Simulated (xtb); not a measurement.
# doublet [Si5H10]+: levels of theory compared

We compute a comparison of 3 runs (GFN2-xTB, GFN0-xTB, GFN1-xTB) of doublet [Si5H10]+. 

Program for the calculation: xtb 6.7.1.

7 further runs of the same task are left out: 1 that didn't finish, 6 set aside as unsound or not needed.

## (1) The molecule

[Si5H10]+: 15 atoms, total charge +1, spin state doublet. SMILES of the parent species: `[SiH2]1[SiH2][SiH2][SiH2][SiH2]1`. The shape is that of a GFN2-xTB optimisation. This is one conformer, not always the lowest. That shape belongs to the parent species and isn't relaxed for this state.

Bond lengths: Si1–Si2 2.335 Å, Si2–Si3 2.335 Å, Si3–Si4 2.336 Å, Si1–Si5 2.336 Å, Si4–Si5 2.336 Å, Si1–H6 1.469 Å, Si1–H7 1.467 Å, Si2–H8 1.467 Å, Si2–H9 1.469 Å, Si3–H10 1.467 Å, Si3–H11 1.469 Å, Si4–H12 1.469 Å, Si4–H13 1.468 Å, Si5–H14 1.468 Å, Si5–H15 1.468 Å. Some angles: Si1–Si2–Si3 107.4°, Si2–Si1–Si5 107.6°, Si2–Si3–Si4 107.5°, Si3–Si4–Si5 107.8°, Si1–Si5–Si4 107.8°, Si1–Si2–H8 112.6°, Si1–Si2–H9 110.5°, Si3–Si2–H8 112.6°, Si3–Si2–H9 110.4°, Si2–Si1–H6 110.6°.

## (2) Energy and forces at GFN2-xTB (run 1)

.CHRG

```
1
```

.UHF

```
1
```

coord

```
$coord
     -2.440373420080      2.514318403337      1.331009698619  si
      0.281644781614      0.009127377182      3.737783788204  si
      2.967342447194     -2.090981956898      0.936227013923  si
      1.256667872876     -1.668288017342     -3.111301783368  si
     -2.060519571769      1.235049406010     -2.876956846653  si
     -1.792027283983      5.199940479871      1.602922390691  h
     -5.060006260343      2.393564903973      2.232125601147  h
      1.664111722607      1.468392787879      5.647200859048  h
     -1.163069737923     -1.818691319601      5.248147393311  h
      3.370496618621     -4.742551168667      1.639148440500  h
      5.520192366212     -1.004918558553      1.035002998458  h
      0.373561060316     -4.116314828227     -4.075043209666  h
      3.166878628693     -0.900624573735     -4.969847426937  h
     -1.653170208345      3.391302503253     -4.573779728477  h
     -4.431729015689      0.130655664257     -3.802639188801  h
$end
```

On the command line:

```sh
$ xtb coord --grad > out.txt
```

The program printed:

```text
* xtb version 6.7.1
[...]
          :  # basis functions                  60          :
[...]
          :  # electrons                        29          :
[...]
          :  Hamiltonian                  GFN2-xTB          :
[...]
          :  net charge                          1          :
          :  unpaired electrons                  1          :
[...]
   *** convergence criteria satisfied after 17 iterations ***
[...]
         ::                     SUMMARY                     ::
         :::::::::::::::::::::::::::::::::::::::::::::::::::::
         :: total energy             -13.250453858126 Eh    ::
         :: gradient norm              0.038081108992 Eh/a0 ::
         :: HOMO-LUMO gap              2.720550237147 eV    ::
         ::.................................................::
         :: SCC energy               -13.369357519046 Eh    ::
         :: -> isotropic ES            0.116777871257 Eh    ::
         :: -> anisotropic ES         -0.013186423552 Eh    ::
         :: -> anisotropic XC          0.006495588204 Eh    ::
         :: -> dispersion             -0.012393678166 Eh    ::
         :: repulsion energy           0.118903660919 Eh    ::
         :: add. restraining           0.000000000000 Eh    ::
         :: total charge               1.000000000000 e     ::
         :::::::::::::::::::::::::::::::::::::::::::::::::::::
[...]
        15        1.4834           -0.5025652             -13.6755 (HOMO)
        16                         -0.4025868             -10.9549 (LUMO)
[...]
     #   Z          covCN         q      C6AA      α(0)
     1  14 si       3.703     0.337   101.252    19.270
     2  14 si       3.704     0.338   101.235    19.269
     3  14 si       3.704     0.338   101.244    19.270
     4  14 si       3.703     0.337   101.268    19.272
     5  14 si       3.703     0.337   101.272    19.272
     6   1 h        0.917    -0.073     4.715     3.396
     7   1 h        0.917    -0.064     4.456     3.302
     8   1 h        0.917    -0.063     4.427     3.291
     9   1 h        0.917    -0.075     4.765     3.414
    10   1 h        0.917    -0.064     4.443     3.297
    11   1 h        0.917    -0.074     4.735     3.403
    12   1 h        0.917    -0.071     4.644     3.370
    13   1 h        0.917    -0.066     4.508     3.321
    14   1 h        0.917    -0.067     4.534     3.330
[...]
          | TOTAL ENERGY              -13.250453858126 Eh   |
          | GRADIENT NORM               0.038081108992 Eh/α |
          | HOMO-LUMO GAP               2.720550237147 eV   |
           -------------------------------------------------
[...]
```

Standard error:

```text
normal termination of xtb
```

Run time: 0.033 s. Hardware: 1 thread of Intel Xeon 6975P-C (Granite Rapids), shared host.

## (3) Energy and gradient at GFN0-xTB (run 2)

start.xyz

```xyz
15
start
Si    -1.291390     1.330520     0.704340
Si     0.149040     0.004830     1.977950
Si     1.570250    -1.106500     0.495430
Si     0.665000    -0.882820    -1.646430
Si    -1.090380     0.653560    -1.522420
H     -0.948300     2.751690     0.848230
H     -2.677640     1.266620     1.181190
H      0.880610     0.777040     2.988370
H     -0.615470    -0.962410     2.777200
H      1.783590    -2.509650     0.867400
H      2.921160    -0.531780     0.547700
H      0.197680    -2.178260    -2.156420
H      1.675840    -0.476590    -2.629930
H     -0.874820     1.794600    -2.420340
H     -2.345170     0.069140    -2.012270
```

On the command line:

```sh
$ xtb --grad --gfn 0 --chrg 1 --uhf 1 -- start.xyz > out.txt
```

The program printed:

```text
* xtb version 6.7.1
[...]
          :  # basis functions                  70          :
[...]
          :  # electrons                        29          :
[...]
 Zeroth order Hamiltonian       ...        0 min,  0.001 sec (  8.446%)
[...]
         ::                     SUMMARY                     ::
         :::::::::::::::::::::::::::::::::::::::::::::::::::::
         :: total energy             -12.934848095164 Eh    ::
         :: gradient norm              0.002943931815 Eh/a0 ::
         :: HOMO-LUMO gap              1.831203635674 eV    ::
         ::.................................................::
         :: H0 energy                -14.312211536022 Eh    ::
         :: repulsion energy           0.160101342177 Eh    ::
         :: electrostat energy         1.222014608977 Eh    ::
         :: -> Gsolv                   0.000000000000 Eh    ::
         ::    -> Gsasa                0.000000000000 Eh    ::
         ::    -> Gshift               0.000000000000 Eh    ::
         :: dispersion energy         -0.004752510295 Eh    ::
         :: short-range corr.          0.000000000000 Eh    ::
         :: add. restraining           0.000000000000 Eh    ::
         :: total charge               1.000000000000 e     ::
         :::::::::::::::::::::::::::::::::::::::::::::::::::::
[...]
        15        1.4923           -0.3539749              -9.6321 (HOMO)
        16                         -0.2866794              -7.8009 (LUMO)
[...]
     #   Z          covCN         q      C6AA      α(0)
     1  14 Si       3.703     0.280   145.148    22.268
     2  14 Si       3.704     0.281   145.145    22.268
     3  14 Si       3.704     0.281   145.145    22.268
     4  14 Si       3.703     0.280   145.151    22.269
     5  14 Si       3.703     0.280   145.150    22.269
     6   1 H        0.917    -0.044     3.942     3.106
     7   1 H        0.917    -0.037     3.786     3.043
     8   1 H        0.917    -0.036     3.766     3.035
     9   1 H        0.917    -0.045     3.973     3.118
    10   1 H        0.917    -0.036     3.777     3.040
    11   1 H        0.917    -0.044     3.956     3.111
    12   1 H        0.917    -0.042     3.901     3.089
    13   1 H        0.917    -0.038     3.819     3.056
    14   1 H        0.917    -0.039     3.835     3.063
[...]
          | TOTAL ENERGY              -12.934848095164 Eh   |
          | GRADIENT NORM               0.002943931815 Eh/α |
          | HOMO-LUMO GAP               1.831203635674 eV   |
           -------------------------------------------------
[...]
```

Standard error:

```text
normal termination of xtb
```

Wall time 0.029 s (1 thread of Intel Xeon 6975P-C (Granite Rapids), shared host).

## (4) Energy and gradient at GFN1-xTB (run 3)

xtb.inp

```
$chrg 1
$spin 1
$end
```

input.xyz

```xyz
15

Si    -1.29139000     1.33052000     0.70434000
Si     0.14904000     0.00483000     1.97795000
Si     1.57025000    -1.10650000     0.49543000
Si     0.66500000    -0.88282000    -1.64643000
Si    -1.09038000     0.65356000    -1.52242000
H     -0.94830000     2.75169000     0.84823000
H     -2.67764000     1.26662000     1.18119000
H      0.88061000     0.77704000     2.98837000
H     -0.61547000    -0.96241000     2.77720000
H      1.78359000    -2.50965000     0.86740000
H      2.92116000    -0.53178000     0.54770000
H      0.19768000    -2.17826000    -2.15642000
H      1.67584000    -0.47659000    -2.62993000
H     -0.87482000     1.79460000    -2.42034000
H     -2.34517000     0.06914000    -2.01227000
```

On the command line:

```sh
$ xtb input.xyz --grad --input xtb.inp --gfn 1 --json | tee out.txt
```

The program printed:

```text
* xtb version 6.7.1
[...]
          :  # basis functions                  70          :
[...]
          :  # electrons                        29          :
[...]
          :  Hamiltonian                  GFN1-xTB          :
[...]
          :  net charge                          1          :
          :  unpaired electrons                  1          :
[...]
   *** convergence criteria satisfied after 11 iterations ***
[...]
         ::                     SUMMARY                     ::
         :::::::::::::::::::::::::::::::::::::::::::::::::::::
         :: total energy             -14.109959339909 Eh    ::
         :: gradient norm              0.024347209402 Eh/a0 ::
         :: HOMO-LUMO gap              2.094267959267 eV    ::
         ::.................................................::
         :: SCC energy               -14.235667169162 Eh    ::
         :: -> electrostatic           0.103537721717 Eh    ::
         :: repulsion energy           0.133731267673 Eh    ::
         :: dispersion energy         -0.008023438420 Eh    ::
         :: halogen bond corr.         0.000000000000 Eh    ::
         :: add. restraining           0.000000000000 Eh    ::
         :: total charge               1.000000000000 e     ::
         :::::::::::::::::::::::::::::::::::::::::::::::::::::
[...]
        15        1.4845           -0.5507455             -14.9865 (HOMO)
        16                         -0.4737826             -12.8923 (LUMO)
[...]
     #   Z sym  total        # sym  WBO       # sym  WBO       # sym  WBO
 ---------------------------------------------------------------------------
     1  14 Si   3.797 --     7 H    0.864     6 H    0.863     5 Si   0.840
                             2 Si   0.839
     2  14 Si   3.797 --     8 H    0.864     9 H    0.863     1 Si   0.839
                             3 Si   0.838
     3  14 Si   3.797 --    10 H    0.864    11 H    0.863     4 Si   0.839
                             2 Si   0.838
     4  14 Si   3.797 --    13 H    0.863    12 H    0.863     5 Si   0.841
                             3 Si   0.839
     5  14 Si   3.797 --    14 H    0.863    15 H    0.863     4 Si   0.841
                             1 Si   0.840
     6   1 H    0.984 --     1 Si   0.863
     7   1 H    0.982 --     1 Si   0.864
     8   1 H    0.982 --     2 Si   0.864
[...]
          | TOTAL ENERGY              -14.109959339909 Eh   |
          | GRADIENT NORM               0.024347209402 Eh/α |
          | HOMO-LUMO GAP               2.094267959267 eV   |
           -------------------------------------------------
[...]
```

Standard error:

```text
normal termination of xtb
```

Run time: 0.042 s. Hardware: 1 thread of Intel Xeon 6975P-C (Granite Rapids), shared host.

## (5) The series

| run | level | energy (Eh) | HOMO energy (eV) | LUMO energy (eV) | dispersion energy (kJ/mol) | wall time |
| --- | --- | --- | --- | --- | --- | --- |
| 1 | GFN2-xTB | -13.250454 | -13.68 | -10.95 | -32.54 | 0.033 s |
| 2 | GFN0-xTB | -12.934848 | -9.63 | -7.80 | -12.48 | 0.029 s |
| 3 | GFN1-xTB | -14.109959 | -14.99 | -12.89 | -21.07 | 0.042 s |

## (6) What came out

```
                          quantity          value
               run 3: total energy   -14.10996 Eh
run 3: HOMO energy (partly filled)      -14.99 eV
                run 3: LUMO energy      -12.89 eV
          run 3: dispersion energy  -21.07 kJ/mol
   run 3: largest force on an atom     0.518 eV/Å
```

**Reading.** Force-field and semi-empirical energies have zeros of their own, so their totals don't compare. All runs together took 0.1 s, the longest 0.042 s.
